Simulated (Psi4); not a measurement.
# AsH2 (SMILES [AsH2]) at U-revPBE/cc-pVTZ

Aim: the vertical ionisation energy of AsH2 at U-revPBE/cc-pVTZ, from 2 runs. 

Program for the calculation: Psi4 1.11.

## 1. Starting point

AsH2: 3 atoms, total charge 0, spin state doublet. As SMILES, `[AsH2]`. Geometry: relaxed at PBE0-D4/def2-TZVP.

Bond lengths: As1–H2 1.526 Å, As1–H3 1.526 Å. Angles: H2–As1–H3 90.7°.

## 2. Energy and gradient at U-revPBE/cc-pVTZ

Contents of ash2.py:

```python
import psi4

psi4.set_memory(2200000000)
psi4.set_num_threads(1)
psi4.set_output_file('ash2.out', False)

molecule = psi4.geometry("""
0 2
As    -0.573310     0.327430    -0.274790
H      0.680410     0.795730     0.459110
H     -0.107090    -1.123160    -0.184320
units angstrom
symmetry c1
no_reorient
no_com
""")

psi4.set_options({
    'reference': 'uks',
    'puream': True,
    'e_convergence': 1e-09,
    'd_convergence': 1e-08,
    'scf_type': 'pk',
    'dft_radial_points': 99,
    'dft_spherical_points': 590,
    'maxiter': 100,
})

e_tot, wfn = psi4.gradient("revpbe/cc-pVTZ", molecule=molecule, return_wfn=True)
psi4.oeprop(wfn, "WIBERG_LOWDIN_INDICES", "MULLIKEN_CHARGES", "LOWDIN_CHARGES")
print('gradient / Eh bohr^-1')
print(e_tot.np.round(6))
print(f'energy = {wfn.energy():.10f} Eh')
```

Command:

```bash
$ python ash2.py
```

ash2.out:

```text
[...]
  Running in c1 symmetry.
[...]
  Nuclear repulsion =   23.125517239658080
[...]
  Multiplicity = 2
[...]
  Nalpha       = 18
  Nbeta        = 17
[...]
    Number of basis functions: 71
[...]
   @UKS iter   1: -2235.88690745644817   -2.00713e+00   2.87310e-02 ADIIS/DIIS
[...]
   @UKS iter  10: -2236.90207449567424   -2.50111e-11   7.82521e-09 DIIS
[...]
   @S^2 Observed:                7.540364569E-01
[...]
    Orbital Energies [Eh]
    ---------------------
    Alpha Occupied:
       1A   -424.161480     2A    -53.216917     3A    -47.591645
       4A    -47.590038     5A    -47.589017     6A     -6.745283
       7A     -4.847560     8A     -4.844005     9A     -4.840578
      10A     -1.519462    11A     -1.518645    12A     -1.516023
      13A     -1.514208    14A     -1.512598    15A     -0.571437
      16A     -0.331047    17A     -0.273139    18A     -0.209571
    Alpha Virtual:
      19A     -0.012386    20A      0.005668    21A      0.146737
      22A      0.156569    23A      0.183333    24A      0.185625
      25A      0.210722    26A      0.211213    27A      0.215778
[...]
  @UKS Final Energy: -2236.90207449567424
   => Energetics <=
    Nuclear Repulsion Energy =             23.1255172396580804
    One-Electron Energy =               -3160.9667987611005628
    Two-Electron Energy =                 984.4993147752513778
    DFT Exchange-Correlation Energy =     -83.5601077494830378
    Empirical Dispersion Energy =           0.0000000000000000
    VV10 Nonlocal Energy =                  0.0000000000000000
    Total Energy =                      -2236.9020744956742419
[...]
 Multipole Moments:
 ------------------------------------------------------------------------------------
     Multipole            Electronic (a.u.)      Nuclear  (a.u.)        Total (a.u.)
 ------------------------------------------------------------------------------------
 L = 1.  Multiply by 2.5417464519 to convert [e a0] to [Debye]
 Dipole X            :         34.7541874          -34.6687454            0.0854420
 Dipole Y            :        -19.8488898           19.8000968           -0.0487929
 Dipole Z            :         16.6578439          -16.6168909            0.0409530
 Magnitude           :                                                    0.1065750
[...]
  -Total Gradient:
     Atom            X                  Y                   Z
    ------   -----------------  -----------------  -----------------
       1        0.006415601292    -0.003661480455     0.003075298816
       2       -0.004509326871    -0.001338017754    -0.002600768726
       3       -0.001906152305     0.004999429214    -0.000474471460
[...]
  Mulliken Charges: (a.u.)
   Center  Symbol    Alpha    Beta     Spin     Total
       1    AS    17.01239 15.93078  1.08162  0.05683
       2     H     0.49380  0.53461 -0.04081 -0.02841
       3     H     0.49380  0.53461 -0.04081 -0.02842
   Total alpha = 18.00000, Total beta = 17.00000, Total charge = -0.00000
  Lowdin Charges: (a.u.)
   Center  Symbol    Alpha    Beta     Spin     Total
       1    AS    16.87382 15.89438  0.97944  0.23180
       2     H     0.56309  0.55281  0.01028 -0.11590
       3     H     0.56309  0.55281  0.01028 -0.11590
[...]
```

On the terminal:

```text
gradient / Eh bohr^-1
[[ 0.006416 -0.003661  0.003075]
 [-0.004509 -0.001338 -0.002601]
 [-0.001906  0.004999 -0.000474]]
energy = -2236.9020744957 Eh
```

Wall time 2.4 min (1 thread of Intel Xeon at 2.50GHz (Skylake/Cascade Lake), shared host); peak memory 1.4 GiB.

## 3. The singlet cation, same level

Contents of input.json:

```json
{
 "schema_name": "qcschema_input",
 "schema_version": 1,
 "molecule": {
  "schema_name": "qcschema_molecule",
  "schema_version": 2,
  "symbols": ["As", "H", "H"],
  "geometry": [-1.08339888, 0.61875302, -0.51927784, 1.28578855, 1.50371177, 0.86759216, -0.20237077, -2.12246479, -0.34831432],
  "molecular_charge": 1,
  "molecular_multiplicity": 1,
  "fix_symmetry": "c1"
 },
 "driver": "gradient",
 "model": {
  "method": "revpbe",
  "basis": "cc-pVTZ"
 },
 "keywords": {
  "reference": "rks",
  "puream": true,
  "e_convergence": 1e-09,
  "d_convergence": 1e-08,
  "scf_type": "pk",
  "dft_radial_points": 99,
  "dft_spherical_points": 590,
  "scf_properties": ["WIBERG_LOWDIN_INDICES", "QUADRUPOLE", "LOWDIN_CHARGES"]
 }
}
```

Command:

```bash
$ psi4 --qcschema input.json -n 1 --memory 2200MB
```

stdout:

```text
[...]
  Running in c1 symmetry.
[...]
  Nuclear repulsion =   23.125517310737862
[...]
  Multiplicity = 1
[...]
  Nalpha       = 17
  Nbeta        = 17
[...]
    Number of basis functions: 71
[...]
   @RKS iter   1: -2235.79502842277725   -1.91525e+00   2.66923e-02 DIIS/ADIIS
[...]
   @RKS iter   9: -2236.55570554935230   -1.81899e-12   9.28211e-10 DIIS
[...]
    Orbital Energies [Eh]
    ---------------------
    Doubly Occupied:
       1A   -424.511941     2A    -53.565133     3A    -47.942931
       4A    -47.936794     5A    -47.935695     6A     -7.092221
       7A     -5.205381     8A     -5.185336     9A     -5.181683
      10A     -1.872626    11A     -1.868301    12A     -1.865542
      13A     -1.851923    14A     -1.850626    15A     -0.869904
      16A     -0.612496    17A     -0.555712
[...]
  @RKS Final Energy: -2236.55570554935230
   => Energetics <=
    Nuclear Repulsion Energy =             23.1255173107378624
    One-Electron Energy =               -3149.1598332165731335
    Two-Electron Energy =                 972.7658652713591891
    DFT Exchange-Correlation Energy =     -83.2872549148765700
    Empirical Dispersion Energy =           0.0000000000000000
    VV10 Nonlocal Energy =                  0.0000000000000000
    Total Energy =                      -2236.5557055493522967
[...]
 Multipole Moments:
 ------------------------------------------------------------------------------------
     Multipole            Electronic (a.u.)      Nuclear  (a.u.)        Total (a.u.)
 ------------------------------------------------------------------------------------
 L = 1.  Multiply by 2.5417464519 to convert [e a0] to [Debye]
 Dipole X            :         -1.5929111            1.9492763            0.3563652
 Dipole Y            :          0.8254285           -1.0100898           -0.1846613
 Dipole Z            :          0.0000000            0.0000000            0.0000000
 Magnitude           :                                                    0.4013676
 L = 2.  Multiply by 1.3450342976 to convert [e a0^2] to [Debye ang]
 Quadrupole XX       :        -19.4943224            7.9994804          -11.4948420
 Quadrupole XY       :          0.0954030            0.2184257            0.3138286
[...]
  -Total Gradient:
     Atom            X                  Y                   Z
    ------   -----------------  -----------------  -----------------
       1        0.008998410857    -0.004660106607    -0.000000000001
       2       -0.006688795439    -0.001893099727    -0.000000000000
       3       -0.002309428897     0.006553110384    -0.000000000000
[...]
```

The result, in JSON:

```text
{
 "driver": "gradient",
 "model": {
  "method": "revpbe",
  "basis": "cc-pVTZ"
 },
 "success": true,
 "return_result": [0.008998410856939476, -0.0046601066067243485, -6.567263730638258e-13, -0.006688795439203532, -0.001893099727340787, -8.412494204702819e-16, -0.0023094288966543017, 0.0065531103837942195, -1.1629737145235471e-15],
 "properties": {
  "calcinfo_nbasis": 71,
  "calcinfo_nmo": 71,
  "calcinfo_nalpha": 17,
  "calcinfo_nbeta": 17,
  "calcinfo_natom": 3,
  "nuclear_repulsion_energy": 23.125517310737862,
  "return_energy": -2236.5557055493523,
  "return_gradient": [0.008998410856939476, -0.0046601066067243485, -6.567263730638258e-13, -0.006688795439203532, -0.001893099727340787, -8.412494204702819e-16, -0.0023094288966543017, 0.0065531103837942195, -1.1629737145235471e-15],
  "scf_one_electron_energy": -3149.159833216573,
  "scf_two_electron_energy": 972.7658652713592,
  "scf_xc_energy": -83.28725491487657,
  "scf_dipole_moment": [0.3563651573678073, -0.18466128797615067, 6.655349394530218e-14],
  "scf_total_energy": -2236.5557055493523,
  "scf_total_gradient": [0.008998410856939476, -0.0046601066067243485, -6.567263730638258e-13, -0.006688795439203532, -0.001893099727340787, -8.412494204702819e-16, -0.0023094288966543017, 0.0065531103837942195, -1.1629737145235471e-15],
  "scf_iterations": 9
 }
}
```

Run time: 2.3 min. Hardware: 1 thread of Intel Xeon at 2.50GHz (Skylake/Cascade Lake), shared host; peak memory 1.4 GiB.

## 4. Results

Level: U-revPBE/cc-pVTZ.

| quantity | value |
| --- | --- |
| doublet AsH2: total energy | -2236.90207 Eh |
| doublet AsH2: dipole moment | 0.27 D |
| doublet AsH2: HOMO energy (highest over α and β) | -5.70 eV |
| doublet AsH2: LUMO energy (lowest over α and β) | -4.00 eV |
| doublet AsH2: ⟨S²⟩ | 0.754 |
| doublet AsH2: largest force on an atom | 0.411 eV/Å |
| singlet cation: total energy | -2236.55571 Eh |
| singlet cation: HOMO energy | -15.12 eV |
| singlet cation: LUMO energy | -13.08 eV |
| singlet cation: HOMO–LUMO gap | 2.05 eV |
| singlet cation: largest force on an atom | 0.521 eV/Å |
| vertical ionisation energy (to the singlet cation) | 9.425 eV |

What this shows: The vertical ionisation energy comes to 9.43 eV (909 kJ/mol). The largest force (doublet AsH2) is 0.41 eV/Å: the shape isn't a stationary point for this species at this level. Only the singlet of the ionised species was computed; a triplet could lie lower.
